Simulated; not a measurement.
# K3As: the cost of one run

Program: an electronic-structure code. Level of theory: DFT PBE, scalar-relativistic, plane waves, PAW. These are calculated values, not measurements.

## (1) Starting point

It takes space group Im-3m (No. 229, cubic). Conventional cell: a = 6.955 Å, b = 6.955 Å, c = 6.955 Å, α = 90.00°, β = 90.00°, γ = 90.00°. K (site symmetry 4/mmm) is surrounded by 4 K at 3.48 Å and 2 As at 3.48 Å. As (site symmetry m-3m) has 6 K at 3.48 Å as nearest neighbours.

Structure file:

```cif
data_structure
_symmetry_space_group_name_H-M 'Im-3m'
_symmetry_Int_Tables_number 229
_cell_length_a 6.9555
_cell_length_b 6.9555
_cell_length_c 6.9555
_cell_angle_alpha 90.000
_cell_angle_beta 90.000
_cell_angle_gamma 90.000
_cell_volume 336.49
loop_
_atom_site_label
_atom_site_type_symbol
_atom_site_symmetry_multiplicity
_atom_site_Wyckoff_symbol
_atom_site_fract_x
_atom_site_fract_y
_atom_site_fract_z
_atom_site_occupancy
K1 K 6 b 0.50000 0.00000 0.00000 1
As1 As 2 a 0.00000 0.00000 0.00000 1
```

A structure generator made this guess: random cell by space group and Wyckoff sites (Im-3m, No. 229). Its size is a rough estimate.

## (2) Probe: one point on a coarse mesh

input.yaml

```yaml
crystal:
  lattice:
    - [-3.47772659, 3.47772659, 3.47772659]
    - [3.47772659, -3.47772659, 3.47772659]
    - [3.47772659, 3.47772659, -3.47772659]
  atoms:
    - { symbol: K, position: [0.0, 0.5, 0.5] }
    - { symbol: K, position: [0.5, 0.0, 0.5] }
    - { symbol: K, position: [0.5, 0.5, 0.0] }
    - { symbol: As, position: [0.0, 0.0, 0.0] }
basis:
  ecutwfc: 420
kpoints:
  mp_grid: { grid: [4, 4, 4] }
hamiltonian:
  xc: pbe
scf:
  occupations: { method: gaussian, width: 0.1 }
  lower_state_search: "off"
output:
  forces: true
  stress: true
  eigenvalues: true
```

Started as:

```sh
dft run input.yaml --threads 1 --pin off --max-ram 2048MiB --backend cpu --events-out ev --progress --plain --runs-dir out
```

Q: Estimate wall time and peak memory on 1 thread of Intel Xeon 6975P-C (Granite Rapids), shared host.

About 1.3 s, with a peak of 0.41 GiB.
